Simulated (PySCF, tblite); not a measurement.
# C3H7BrSeSi: geometry, infrared bands and NMR shifts

Aim: predict the infrared bands and NMR shifts of C3H7BrSeSi (`[SeH][SiH2]C/C=C\Br`).

Programs: tblite 0.8.0 and PySCF 2.14.0, with density-fitted response routines of our own. Each step states its level of theory. These are calculated values for one molecule in the gas phase, unless marked as measured. Atoms count from 0, in the outputs and in this text.

### Step 1. Starting geometry

13 atoms, charge 0, multiplicity 1; geometry from: force field or distance geometry start.

Bonds of the start (Å): Se0–Si1 2.28, Si1–C2 1.84, C2–C3 1.51, C3–C4 1.33, C4–Br5 1.91, Se0–H6 1.53, Si1–H7 1.46, Si1–H8 1.47, C2–H9 1.12, C2–H10 1.10, C3–H11 1.07, C4–H12 1.10.

### Step 2. Optimising the geometry with GFN2-xTB

What the job is given:

```
{"job": {"kind": "relax", "xc": "GFN2-xTB", "basis": "xTB"}, "charge": 0, "multiplicity": 1}
Se     2.044900     1.256100     0.321700
Si     1.250000    -0.885900     0.307800
C     -0.446900    -0.863900    -0.414200
C     -0.848200     0.587200    -0.529300
C     -1.911400     1.068700     0.110000
Br    -3.065200     0.006900     1.195400
H      3.567700     1.335300     0.255000
H      2.129600    -1.776100    -0.450300
H      1.202200    -1.415200     1.677900
H     -0.419700    -1.215800    -1.474700
H     -1.180500    -1.449600     0.151100
H     -0.217400     1.211000    -1.135700
H     -2.109700     2.141900    -0.032400
```

Started as:

```sh
$ OMP_NUM_THREADS=1 python probes_run.py task.json out
```

One launch serves the whole session: the jobs run in the order shown.

What it wrote:

```text
step      E/eV     max force
  0    -515.81123    2.098
  1    -515.97458    0.929
  2    -516.03497    0.619
  3    -516.07777    0.707
  4    -516.10590    0.603
  5    -516.13825    0.413
  6    -516.15218    0.346
  7    -516.16814    0.317
  8    -516.17974    0.362
  9    -516.19153    0.327
 10    -516.20175    0.253
 11    -516.20989    0.217
 12    -516.21611    0.261
 13    -516.22231    0.274
 14    -516.22800    0.223
 15    -516.23221    0.186
 16    -516.23511    0.163
 17    -516.23753    0.170
 18    -516.23980    0.151
 19    -516.24193    0.137
 20    -516.24387    0.122
 21    -516.24575    0.130
 22    -516.24763    0.123
 23    -516.24942    0.105
 24    -516.25092    0.092
 25    -516.25216    0.094
 26    -516.25344    0.107
 27    -516.25495    0.104
 28    -516.25652    0.088
 29    -516.25797    0.097
 30    -516.25929    0.092
 31    -516.26056    0.097
 32    -516.26185    0.106
 33    -516.26306    0.086
 34    -516.26402    0.086
 35    -516.26474    0.076
 36    -516.26545    0.077
 37    -516.26636    0.087
 38    -516.26739    0.102
 39    -516.26825    0.084
 40    -516.26878    0.050
 41    -516.26914    0.071
 42    -516.26956    0.070
 43    -516.27016    0.097
 44    -516.27096    0.077
 45    -516.27141    0.058
 46    -516.27200    0.059
 47    -516.27296    0.101
 48    -516.27429    0.138
 49    -516.27578    0.117
 50    -516.27702    0.101
 51    -516.27795    0.081
 52    -516.27895    0.107
 53    -516.28006    0.126
 54    -516.28003    0.171
 55    -516.28155    0.076
 56    -516.28204    0.056
 57    -516.28282    0.058
 58    -516.28354    0.083
 59    -516.28486    0.094
 60    -516.28599    0.069
 61    -516.28665    0.053
 62    -516.28697    0.042
 63    -516.28728    0.057
 64    -516.28768    0.064
 65    -516.28822    0.063
 66    -516.28905    0.062
 67    -516.28961    0.070
 68    -516.29027    0.060
 69    -516.29096    0.063
 70    -516.29160    0.061
 71    -516.29213    0.066
 72    -516.29266    0.075
 73    -516.29319    0.066
 74    -516.29366    0.051
 75    -516.29403    0.051
 76    -516.29430    0.046
 77    -516.29455    0.048
 78    -516.29487    0.050
 79    -516.29551    0.071
 80    -516.29614    0.079
 81    -516.29677    0.068
 82    -516.29730    0.072
 83    -516.29778    0.056
 84    -516.29821    0.044
 85    -516.29856    0.040
 86    -516.29887    0.048
 87    -516.29918    0.052
 88    -516.29951    0.045
 89    -516.29976    0.033
 90    -516.29992    0.036
 91    -516.30003    0.031
 92    -516.30017    0.036
 93    -516.30038    0.045
 94    -516.30067    0.049
 95    -516.30082    0.032
 96    -516.30088    0.019
 97    -516.30091    0.015
 98    -516.30094    0.013
 99    -516.30097    0.017
100    -516.30100    0.016
101    -516.30104    0.015
102    -516.30108    0.014
103    -516.30110    0.015
104    -516.30113    0.012
105    -516.30115    0.012
106    -516.30117    0.013
107    -516.30120    0.012
108    -516.30123    0.014
109    -516.30129    0.024
110    -516.30139    0.034
111    -516.30151    0.026
112    -516.30160    0.021
113    -516.30167    0.026
114    -516.30175    0.029
115    -516.30193    0.043
116    -516.30226    0.051
117    -516.30271    0.069
118    -516.30321    0.091
119    -516.30380    0.102
120    -516.30430    0.090
121    -516.30466    0.070
122    -516.30504    0.036
123    -516.30527    0.029
124    -516.30539    0.026
125    -516.30545    0.024
126    -516.30554    0.026
127    -516.30564    0.025
128    -516.30576    0.022
129    -516.30585    0.016
130    -516.30590    0.012
131    -516.30593    0.011
132    -516.30594    0.013
133    -516.30594    0.009
```

Relaxation path: (not every step is listed)

| step | energy from step 0 (eV) | largest force (eV/Å) |
| --- | --- | --- |
| 0 | 0.0000 | 2.0982 |
| 1 | -0.1633 | 0.9292 |
| 2 | -0.2237 | 0.6188 |
| 3 | -0.2665 | 0.7069 |
| 4 | -0.2947 | 0.6029 |
| 5 | -0.3270 | 0.4132 |
| 6 | -0.3410 | 0.3462 |
| 7 | -0.3569 | 0.3167 |
| 8 | -0.3685 | 0.3619 |
| 20 | -0.4326 | 0.1216 |
| 32 | -0.4506 | 0.1057 |
| 44 | -0.4597 | 0.0774 |
| 56 | -0.4708 | 0.0564 |
| 68 | -0.4790 | 0.0596 |
| 80 | -0.4849 | 0.0785 |
| 92 | -0.4889 | 0.0363 |
| 104 | -0.4899 | 0.0121 |
| 116 | -0.4910 | 0.0512 |
| 128 | -0.4945 | 0.0221 |
| 129 | -0.4946 | 0.0164 |
| 130 | -0.4947 | 0.0120 |
| 131 | -0.4947 | 0.0110 |
| 132 | -0.4947 | 0.0130 |
| 133 | -0.4947 | 0.0090 |

Distances of close pairs at the start and the end, largest changes first:

| bond | before (Å) | after (Å) | change (Å) |
| --- | --- | --- | --- |
| Se0–H6 | 1.526 | 1.430 | -0.096 |
| Si1–C2 | 1.844 | 1.913 | +0.068 |
| C2–C3 | 1.510 | 1.481 | -0.029 |
| C2–H9 | 1.118 | 1.090 | -0.028 |
| C4–H12 | 1.101 | 1.077 | -0.024 |
| Si1–H8 | 1.470 | 1.460 | -0.010 |
| C3–H11 | 1.075 | 1.084 | +0.009 |
| C4–Br5 | 1.907 | 1.898 | -0.009 |

The final coordinates are the input of the step that follows.

### Step 3. Harmonic vibrations with GFN2-xTB

What the job is given:

```
{"job": {"kind": "ir", "xc": "GFN2-xTB", "basis": "xTB"}, "charge": 0, "multiplicity": 1}
Se     2.442250     1.059544    -0.270085
Si     1.207738    -0.745171     0.416624
C     -0.351918    -0.715629    -0.690226
C     -0.999443     0.613619    -0.604972
C     -1.957712     0.958625     0.239218
Br    -2.715853    -0.252456     1.489080
H      3.628418     0.708207     0.447860
H      1.979654    -1.962997     0.181386
H      0.869037    -0.561804     1.824875
H     -0.067458    -0.925266    -1.721268
H     -1.031045    -1.498681    -0.356389
H     -0.615219     1.380732    -1.267493
H     -2.392836     1.941764     0.293663
```

What it wrote:

```text
mode    cm-1     km/mol
  1      18.4      2.18
  2      38.6      5.61
  3      87.4      4.36
  4     135.2     14.90
  5     185.4      0.17
  6     219.0      1.72
  7     359.0     39.53
  8     403.5      8.14
  9     460.4     46.04
 10     474.2     14.23
 11     546.3      6.13
 12     576.8     22.83
 13     634.2     97.02
 14     665.6    275.74
 15     689.9    144.46
 16     753.8    192.00
 17     778.1     19.18
 18     812.2    145.26
 19     868.5      8.00
 20    1032.1     22.72
 21    1116.6      4.03
 22    1188.5     49.29
 23    1217.1     27.18
 24    1275.6     71.46
 25    1451.0      7.84
 26    1667.3     19.74
 27    2122.7    302.86
 28    2276.4    290.12
 29    2288.7    190.28
 30    2987.7     21.68
 31    3000.2     14.82
 32    3034.5     14.01
 33    3103.8      9.82
```

The strongest bands and the atoms that carry them (share of the mass-weighted mode):

| cm⁻¹ | km/mol | atoms |
| --- | --- | --- |
| 634 | 97.0 | H8 28 %, C4 26 %, H7 15 %, C2 11 % |
| 666 | 275.7 | C4 36 %, H8 22 %, H7 21 % |
| 690 | 144.5 | H12 27 %, C2 18 %, Si1 17 %, H11 10 % |
| 754 | 192.0 | H8 48 %, H7 41 % |
| 812 | 145.3 | C2 26 %, H10 26 %, H9 23 % |
| 2123 | 302.9 | H6 99 % |
| 2276 | 290.1 | H7 95 % |
| 2289 | 190.3 | H8 95 % |

### Step 4. Shielding tensors: PBE0/pcSseg-1

Settings changed since step 3:

```diff
@@ -1,2 +1,2 @@
-{"job": {"kind": "ir", "xc": "GFN2-xTB", "basis": "xTB"}, "charge": 0, "multiplicity": 1}
+{"job": {"kind": "nmr", "xc": "PBE0", "basis": "pcSseg-1"}, "charge": 0, "multiplicity": 1}
 Se     2.442250     1.059544    -0.270085
```

Method: GIAO PBE0/pcSseg-1 NMR shielding, non-relativistic, gas phase.

What it wrote:

```text
coarse grid: 53920 points
cycle   1  E = -5382.2895850792  dE = -1.671e+00  |g| = 9.784e-01  |ddm| = 3.531e+00
cycle   2  E = -5382.2900530104  dE = -4.679e-04  |g| = 5.824e-01  |ddm| = 6.422e-01
cycle   3  E = -5382.3183979577  dE = -2.834e-02  |g| = 2.430e-01  |ddm| = 5.661e-01
cycle   4  E = -5382.3323444939  dE = -1.395e-02  |g| = 7.051e-02  |ddm| = 2.727e-01
cycle   5  E = -5382.3334137647  dE = -1.069e-03  |g| = 1.640e-02  |ddm| = 6.269e-02
cycle   6  E = -5382.3334843722  dE = -7.061e-05  |g| = 3.247e-03  |ddm| = 1.863e-02
cycle   7  E = -5382.3334867944  dE = -2.422e-06  |g| = 9.701e-04  |ddm| = 4.081e-03
final grid: 109304 points
cycle   8  E = -5382.3335217462  dE =  5.345e-08  |g| = 1.124e-03  |ddm| = 2.361e-03
cycle   9  E = -5382.3335215456  dE =  2.005e-07  |g| = 1.429e-03  |ddm| = 2.471e-03
cycle  10  E = -5382.3335220699  dE = -5.242e-07  |g| = 1.779e-04  |ddm| = 1.421e-03
cycle  11  E = -5382.3335220778  dE = -7.927e-09  |g| = 2.031e-05  |ddm| = 1.633e-04
cycle  12  E = -5382.3335220779  dE = -1.201e-10  |g| = 8.040e-06  |ddm| = 3.112e-05
converged SCF energy = -5382.3335220779

GIAO shielding tensors (ppm)
atom      isotropic    diamagn.    paramagn.     s11        s22        s33       span
  0 Se    2298.769    3001.275    -702.507   2076.556   2109.589   2710.162    633.606
  1 Si     380.911     878.173    -497.263    357.562    373.763    411.407     53.846
  2 C      167.968     251.809     -83.841    154.666    171.303    177.936     23.270
  3 C       47.776     256.668    -208.892    -71.174     57.664    156.837    228.011
  4 C       57.596     250.260    -192.664    -37.943     90.208    120.524    158.467
  5 Br    2175.578    3123.272    -947.693   1594.592   2196.323   2735.821   1141.230
  6 H       31.934      29.588       2.346     21.413     25.399     48.991     27.579
  7 H       26.611      28.203      -1.593     21.729     25.141     32.962     11.233
  8 H       26.567      28.400      -1.833     21.786     25.990     31.925     10.140
  9 H       29.731      29.886      -0.155     25.847     26.981     36.366     10.520
 10 H       28.946      29.949      -1.003     22.928     30.075     33.836     10.908
 11 H       25.272      31.644      -6.373     22.385     24.523     28.907      6.523
 12 H       25.443      29.165      -3.722     20.009     26.883     29.436      9.427
```

Run time: 31 s. Hardware: 1 thread of Arm Neoverse V1, shared host; peak memory 0.9 GiB.

The references, computed at this level on geometries of the same kind, shield at (ppm): ¹H TMS 31.72, ¹³C TMS 186.9, ²⁹Si TMS 349.2, ⁷⁷Se Me2Se 1758, ⁷⁹Br HBr 2622. Their shielding less the atom's gives the shift. The references are single molecules in the gas phase. Atoms listed in one row are averaged.

| atoms | environment | σ (ppm) | δ (ppm) |
| --- | --- | --- | --- |
| C3 | alkene CH | 47.8 | 139.1 |
| C4 | alkene CH | 57.6 | 129.3 |
| C2 | allylic sp3 CH2 bonded to Si | 168.0 | 19.0 |
| H11 | hydrogen on an alkene CH | 25.27 | 6.45 |
| H12 | hydrogen on an alkene CH | 25.44 | 6.27 |
| H7, H8 | hydrogen on a silicon bonded to C, Se | 26.59 | 5.13 |
| H9, H10 | hydrogen on an allylic sp3 CH2 bonded to Si | 29.34 | 2.38 |
| H6 | hydrogen on a selenium bonded to Si | 31.93 | -0.22 |
| Se0 | selenium bonded to Si, H | 2299 | -540 |
| Si1 | silicon bonded to C, Se, 2 H | 380.9 | -31.8 |
| Br5 | bromine bonded to C | 2176 | 446 |

Charges from the same density, by scheme (e):

| atoms | Mulliken | IAO | Hirshfeld | ESP fit |
| --- | --- | --- | --- | --- |
| Se0 | -0.43 | -0.25 | -0.11 | -0.34 |
| Si1 | 0.67 | 0.66 | 0.30 | 0.18 |
| C2 | -0.47 | -0.54 | -0.16 | -0.07 |
| C3 | -0.18 | -0.14 | -0.05 | -0.15 |
| C4 | -0.09 | -0.24 | -0.06 | -0.40 |
| Br5 | -0.13 | 0.00 | -0.01 | -0.01 |

Mayer bond orders: Se0–Si1 0.96, Si1–C2 0.89, C2–C3 1.05, C3–C4 1.86, C4–Br5 1.04.

### Step 5. Summary of results

| quantity | value |
| --- | --- |
| strongest single infrared mode (GFN2-xTB) | 2123 cm⁻¹, 303 km/mol |
| zero-point energy (GFN2-xTB) | 52.1 kcal/mol |
| ¹³C shifts against TMS (PBE0/pcSseg-1) | 139.1, 129.3, 19.0 ppm |
| ¹H shifts against TMS (PBE0/pcSseg-1, means over atoms taken as alike) | 6.45, 6.27, 5.13, 2.38, -0.22 ppm |
| ⁷⁷Se shifts against Me2Se (PBE0/pcSseg-1) | -540 ppm |
| ²⁹Si shifts against TMS (PBE0/pcSseg-1) | -31.8 ppm |
| ⁷⁹Br shifts against HBr (PBE0/pcSseg-1) | 446 ppm |

In words: Over 133 steps the energy fell by 0.495 eV; of the close pairs, Se0–H6 changed most, 1.526 to 1.430 Å. No mode is imaginary among the 33: a minimum at this level. The strongest single mode, at 2123 cm⁻¹, moves mainly H6. Unscaled tight-binding wavenumbers are off by several per cent, some by more. Its intensities can rank the bands wrongly. C4 stands next to heavy halogen, whose spin-orbit shielding this run leaves out, so the computed shift lies too far downfield, most of all for carbon beside Br or I. At PBE0/pcSseg-1: The largest span, 1141 ppm, is at Br5, where the paramagnetic term is -948 ppm. Spin-orbit coupling is left out, which matters for shieldings and couplings at and beside the heavy atoms.
